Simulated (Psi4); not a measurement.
# GeNH3 (SMILES [NH2][GeH]): MP2/def2-SVP (density fitting, density fitting for correlation, sweep point 5), part 2 of 2

Psi4 1.11. The steps go on from the part before.

**3. The doublet anion, same level**

geh3n.inp

```
memory 1600 mb

molecule {
  -1 2
  N     -0.15892597    -1.13799307     0.18405932
  Ge     1.86856119     1.61269227     0.49095085
  H      0.34128454    -2.83836864     0.87928957
  H     -1.86138023    -1.17181917    -0.66612846
  H     -0.09505322     3.39621579    -0.96621697
  units au
  symmetry c1
}

set basis def2-SVP
set reference uhf
set puream true
set scf_type df
set num_frozen_docc 10
set d_convergence 1e-06
set e_convergence 1e-06
set maxiter 150

result = energy('mp2')
print_variables()
```

Launch:

```console
$ psi4 -i geh3n.inp -o geh3n.out -n 1
```

geh3n.out:

```text
Psi4 1.11 release

   => Loading Basis Set <=

    Name: DEF2-SVP
    Role: ORBITAL
    Keyword: BASIS

         ---------------------------------------------------------
                                   SCF
                              UHF Reference
                        1 Threads,   1525 MiB Core
         ---------------------------------------------------------

  ==> Geometry <==

    Molecular point group: c1
    Full point group: C1

    Geometry (in Bohr), charge = -1, multiplicity = 2:

       Center              X                  Y                   Z               Mass
    ------------   -----------------  -----------------  -----------------  -----------------
         N           -1.635301563922    -2.266750631731    -0.234973833466    14.003074004430
         GE           0.392185596078     0.483934708269     0.071917696534    73.921177761000
         H           -1.135091053922    -3.967126201731     0.460256416534     1.007825032230
         H           -3.337755823922    -2.300576731731    -1.085161613466     1.007825032230
         H           -1.571428813922     2.267458228269    -1.385250123466     1.007825032230

  Running in c1 symmetry.

  Rotational constants: A =      4.26296  B =      0.35445  C =      0.32724 [cm^-1]
  Rotational constants: A = 127800.40338  B =  10626.19837  C =   9810.48755 [MHz]
  Nuclear repulsion =   98.834761047303033

  Charge       = -1
  Multiplicity = 2
  Electrons    = 43
  Nalpha       = 22
  Nbeta        = 21

  ==> Algorithm <==

  SCF Algorithm Type is DF.
  DIIS enabled.
  MOM disabled.
  Fractional occupation disabled.
  Guess Type is SAD.
  Energy threshold   = 1.00e-06
  Density threshold  = 1.00e-06
  Integral threshold = 1.00e-12

  ==> Primary Basis <==

  Basis Set: DEF2-SVP
    Blend: DEF2-SVP
    Number of shells: 27
    Number of basis functions: 61
    Number of Cartesian functions: 65
    Spherical Harmonics?: true
    Max angular momentum: 2

   => Loading Basis Set <=

    Name: (DEF2-SVP AUX)
    Role: JKFIT
    Keyword: DF_BASIS_SCF

  ==> Integral Setup <==

  DFHelper Memory: AOs need 0.013 GiB; user supplied 1.118 GiB.
  SCF_SUBTYPE=INCORE selected. In-core MEM_DF algorithm will be used.
  Using in-core AOs.

  ==> MemDFJK: Density-Fitted J/K Matrices <==

    J tasked:                   Yes
    K tasked:                   Yes
    wK tasked:                   No
    Memory [MiB]:              1144
    Algorithm:                 Core
    Schwarz Cutoff:           1E-12
    Mask sparsity (%):       0.2687
    Fitting Condition:        1E-10

   => Auxiliary Basis Set <=

  Basis Set: (DEF2-SVP AUX)
    Blend: DEF2-UNIVERSAL-JKFIT
    Number of shells: 103
    Number of basis functions: 397
    Number of Cartesian functions: 524
    Spherical Harmonics?: true
    Max angular momentum: 5

  Minimum eigenvalue in the overlap matrix is 1.9431101932E-02.
  Reciprocal condition number of the overlap matrix is 4.2446106655E-03.
    Using symmetric orthogonalization.

  ==> Pre-Iterations <==

  SCF Guess: Superposition of Atomic Densities via on-the-fly atomic UHF (no occupation information).

   -------------------------
    Irrep   Nso     Nmo
   -------------------------
     A         61      61
   -------------------------
    Total      61      61
   -------------------------

  ==> Iterations <==

                           Total Energy        Delta E     RMS |[F,P]|

   @DF-UHF iter SAD: -2126.65148839093536   -2.12665e+03   0.00000e+00
   @DF-UHF iter   1: -2129.90280000354323   -3.25131e+00   3.50779e-02 ADIIS/DIIS
   @DF-UHF iter   2: -2130.62995088738762   -7.27151e-01   3.00737e-02 ADIIS/DIIS
   @DF-UHF iter   3: -2131.19973719784230   -5.69786e-01   2.84187e-03 ADIIS/DIIS
   @DF-UHF iter   4: -2131.20738257082439   -7.64537e-03   3.56059e-04 ADIIS/DIIS
   @DF-UHF iter   5: -2131.20800511851758   -6.22548e-04   1.41084e-04 ADIIS/DIIS
   @DF-UHF iter   6: -2131.20817280588653   -1.67687e-04   8.06734e-05 DIIS
   @DF-UHF iter   7: -2131.20821865597918   -4.58501e-05   3.33185e-05 DIIS
   @DF-UHF iter   8: -2131.20822701000407   -8.35402e-06   1.24065e-05 DIIS
   @DF-UHF iter   9: -2131.20822812613414   -1.11613e-06   4.56313e-06 DIIS
   @DF-UHF iter  10: -2131.20822829179178   -1.65658e-07   1.69002e-06 DIIS
   @DF-UHF iter  11: -2131.20822831588293   -2.40912e-08   4.21744e-07 DIIS
  Energy and wave function converged.

  ==> Post-Iterations <==

   @Spin Contamination Metric:   1.568053880E-02
   @S^2 Expected:                7.500000000E-01
   @S^2 Observed:                7.656805388E-01
   @S   Expected:                5.000000000E-01
   @S   Observed:                5.000000000E-01

    Orbital Energies [Eh]
    ---------------------

    Alpha Occupied:

       1A   -404.909081     2A    -51.835484     3A    -45.937785
       4A    -45.935972     5A    -45.935280     6A    -15.309254
       7A     -6.893135     8A     -4.872962     9A     -4.869849
      10A     -4.866265    11A     -1.346460    12A     -1.342835
      13A     -1.342379    14A     -1.338583    15A     -1.337628
      16A     -0.886425    17A     -0.450422    18A     -0.433417
      19A     -0.248480    20A     -0.219986    21A     -0.096939
      22A      0.013482

    Alpha Virtual:

      23A      0.337370    24A      0.407106    25A      0.432434
      26A      0.452945    27A      0.509489    28A      0.708482
      29A      0.744278    30A      0.781043    31A      0.793095
      32A      0.817847    33A      0.876205    34A      0.904784
      35A      1.016140    36A      1.086411    37A      1.171516
      38A      1.226095    39A      1.265939    40A      1.341107
      41A      1.431164    42A      1.503037    43A      1.746634
      44A      2.055105    45A      2.104857    46A      2.126374
      47A      2.212912    48A      2.336838    49A      2.415515
      50A      2.683465    51A      2.716959    52A      3.011411
      53A      3.016444    54A      3.031284    55A      3.081027
      56A      3.138026    57A      3.176078    58A      3.193964
      59A      3.506641    60A      3.724999    61A      3.917108

    Beta Occupied:

       1A   -404.907620     2A    -51.835185     3A    -45.935909
       4A    -45.935383     5A    -45.934598     6A    -15.303919
       7A     -6.890591     8A     -4.869779     9A     -4.866778
      10A     -4.862696    11A     -1.346018    12A     -1.340914
      13A     -1.340104    14A     -1.336817    15A     -1.336183
      16A     -0.872603    17A     -0.432094    18A     -0.420548
      19A     -0.234207    20A     -0.173501    21A     -0.072327

    Beta Virtual:

      22A      0.333884    23A      0.344284    24A      0.415025
      25A      0.434172    26A      0.483022    27A      0.531966
      28A      0.716682    29A      0.781568    30A      0.806512
      31A      0.826805    32A      0.846379    33A      0.923264
      34A      0.928075    35A      1.018467    36A      1.113770
      37A      1.174109    38A      1.229542    39A      1.288769
      40A      1.344455    41A      1.434692    42A      1.506888
      43A      1.750963    44A      2.059328    45A      2.103401
      46A      2.131497    47A      2.212372    48A      2.338297
      49A      2.417722    50A      2.685307    51A      2.727114
      52A      3.019447    53A      3.028419    54A      3.044832
      55A      3.093756    56A      3.139526    57A      3.185800
      58A      3.203351    59A      3.511543    60A      3.729165
      61A      3.919706

    Final Occupation by Irrep:
              A
    DOCC [    21 ]
    SOCC [     1 ]
    NA   [    22 ]
    NB   [    21 ]

  @DF-UHF Final Energy: -2131.20822831588293

   => Energetics <=

    Nuclear Repulsion Energy =             98.8347610473030329
    One-Electron Energy =               -3179.4431210156340057
    Two-Electron Energy =                 949.4001316524480671
    Total Energy =                      -2131.2082283158829341

  UHF NO Occupations:
  HONO-2 :   20  A 1.9993868
  HONO-1 :   21  A 1.9931085
  HONO-0 :   22  A 1.0000000
  LUNO+0 :   23  A 0.0068915
  LUNO+1 :   24  A 0.0006132
  LUNO+2 :   25  A 0.0002202
  LUNO+3 :   26  A 0.0000614

Computation Completed

Properties will be evaluated at   0.000000,   0.000000,   0.000000 [a0]

Properties computed using the SCF density matrix

 Multipole Moments:

 ------------------------------------------------------------------------------------
     Multipole            Electronic (a.u.)      Nuclear  (a.u.)        Total (a.u.)
 ------------------------------------------------------------------------------------

 L = 1.  Multiply by 2.5417464519 to convert [e a0] to [Debye]
 Dipole X            :          4.5243986           -4.9414476           -0.4170490
 Dipole Y            :          3.6370149           -4.3815885           -0.7445735
 Dipole Z            :          1.3371903           -1.3536059           -0.0164156
 Magnitude           :                                                    0.8535743

 ------------------------------------------------------------------------------------

	total time  =          1 seconds =       0.02 minutes

  //>>>>>>>>>>>>>>>>>>>>>>>>>>>>>>>>>>>//
  //               DFMP2               //
  //<<<<<<<<<<<<<<<<<<<<<<<<<<<<<<<<<<<//

   => Loading Basis Set <=

    Name: (DEF2-SVP AUX)
    Role: RIFIT
    Keyword: DF_BASIS_MP2

	 --------------------------------------------------------
	                          DF-MP2
	      2nd-Order Density-Fitted Moller-Plesset Theory
	              UMP2 Wavefunction,   1 Threads

	 --------------------------------------------------------

	 --------------------------------------------------------
	                 NBF =    61, NAUX =   217
	 --------------------------------------------------------
	   CLASS    FOCC     OCC    AOCC    AVIR     VIR    FVIR
	   ALPHA      10      22      12      39      39       0
	    BETA      10      21      11      40      40       0
	 --------------------------------------------------------

	-----------------------------------------------------------
	 ==================> DF-MP2 Energies <====================
	-----------------------------------------------------------
	 Reference Energy          =   -2131.2082283158829341 [Eh]
	 Singles Energy            =      -0.0000000000000000 [Eh]
	 Same-Spin Energy          =      -0.1096631934767002 [Eh]
	 Opposite-Spin Energy      =      -0.2828087638505230 [Eh]
	 Correlation Energy        =      -0.3924719573272232 [Eh]
	 Total Energy              =   -2131.6007002732103501 [Eh]
	-----------------------------------------------------------
	 ================> DF-SCS-MP2 Energies <==================
	-----------------------------------------------------------
	 SCS Same-Spin Scale       =       0.3333333333333333 [-]
	 SCS Opposite-Spin Scale   =       1.2000000000000000 [-]
	 SCS Same-Spin Energy      =      -0.0365543978255667 [Eh]
	 SCS Opposite-Spin Energy  =      -0.3393705166206276 [Eh]
	 SCS Correlation Energy    =      -0.3759249144461944 [Eh]
	 SCS Total Energy          =   -2131.5841532303293206 [Eh]
	-----------------------------------------------------------

	total time  =          0 seconds =       0.00 minutes

  Variable Map:
  ----------------------------------------------------------------------------
  "CURRENT CORRELATION ENERGY"           =>      -0.392471957327
  "CURRENT ENERGY"                       =>   -2131.600700273210
  "CURRENT REFERENCE ENERGY"             =>   -2131.208228315883
  "CUSTOM SCS-MP2 CORRELATION ENERGY"    =>      -0.375924914446
  "CUSTOM SCS-MP2 TOTAL ENERGY"          =>   -2131.584153230329
  "DD SOLVATION ENERGY"                  =>       0.000000000000
  "HF KINETIC ENERGY"                    =>    2131.048531311736
  "HF POTENTIAL ENERGY"                  =>   -4262.256759627619
  "HF TOTAL ENERGY"                      =>   -2131.208228315883
  "HF VIRIAL RATIO"                      =>       2.000074938230
  "MP2 CORRELATION ENERGY"               =>      -0.392471957327
  "MP2 DOUBLES ENERGY"                   =>      -0.392471957327
  "MP2 OPPOSITE-SPIN CORRELATION ENERGY" =>      -0.282808763851
  "MP2 SAME-SPIN CORRELATION ENERGY"     =>      -0.109663193477
  "MP2 SINGLES ENERGY"                   =>      -0.000000000000
  "MP2 TOTAL ENERGY"                     =>   -2131.600700273210
  "NUCLEAR REPULSION ENERGY"             =>      98.834761047303
  "ONE-ELECTRON ENERGY"                  =>   -3179.443121015634
  "PCM POLARIZATION ENERGY"              =>       0.000000000000
  "PE ENERGY"                            =>       0.000000000000
  "SCF ITERATION ENERGY"                 =>   -2131.208228315883
  "SCF ITERATIONS"                       =>      11.000000000000
  "SCF TOTAL ENERGY"                     =>   -2131.208228315883
  "SCS-MP2 CORRELATION ENERGY"           =>      -0.375924914446
  "SCS-MP2 TOTAL ENERGY"                 =>   -2131.584153230329
  "TWO-ELECTRON ENERGY"                  =>     949.400131652448

  Array Variable Map:
  ----------------------------------------------------------------------------
  "CURRENT DIPOLE"                       =>      -0.417048962831 ... -0.016415578841 1 by 3
  "SCF DIPOLE"                           =>      -0.417048962831 ... -0.016415578841 1 by 3
  "SCF TOTAL ENERGIES"                   =>   -2126.651488390935 ... -2131.208228315883 1 by 12

    Psi4 run time: 0:00:00.96
```

It took 1.9 s on 1 thread of Intel Xeon Platinum 8488C (Sapphire Rapids), shared host; peak memory 0.21 GiB.

**4. What came out**

The summary covers parts 1 to 2.

At MP2/def2-SVP (density fitting, density fitting for correlation, sweep point 5), 10 core orbitals frozen:

| quantity | value |
| --- | --- |
| singlet GeNH3: total energy | -2131.63535 Eh |
| singlet GeNH3: HOMO energy (Hartree–Fock orbitals) | -8.91 eV |
| singlet GeNH3: LUMO energy (Hartree–Fock orbitals) | 1.57 eV |
| singlet GeNH3: HOMO–LUMO gap (Hartree–Fock orbitals) | 10.47 eV |
| singlet GeNH3: correlation energy (10 core orbitals frozen) | -391.0 mEh |
| doublet anion: total energy | -2131.60070 Eh |
| doublet anion: HOMO energy (Hartree–Fock orbitals) (highest over α and β) | 0.37 eV |
| doublet anion: LUMO energy (Hartree–Fock orbitals) (lowest over α and β) | 9.09 eV |
| doublet anion: correlation energy (10 core orbitals frozen) | -392.5 mEh |
| doublet anion: ⟨S²⟩ of the reference determinant | 0.766 |
| vertical electron affinity (to the doublet anion) | -0.943 eV |

The anion lies 0.94 eV (21.7 kcal/mol) above the neutral: the electron isn't bound at this level, and such a value depends on the basis. Without diffuse functions anions come out too high. The HOMO (doublet anion) lies at positive energy, 0.37 eV: the electron is unbound at this level or held by a compact basis; values depend on the basis.
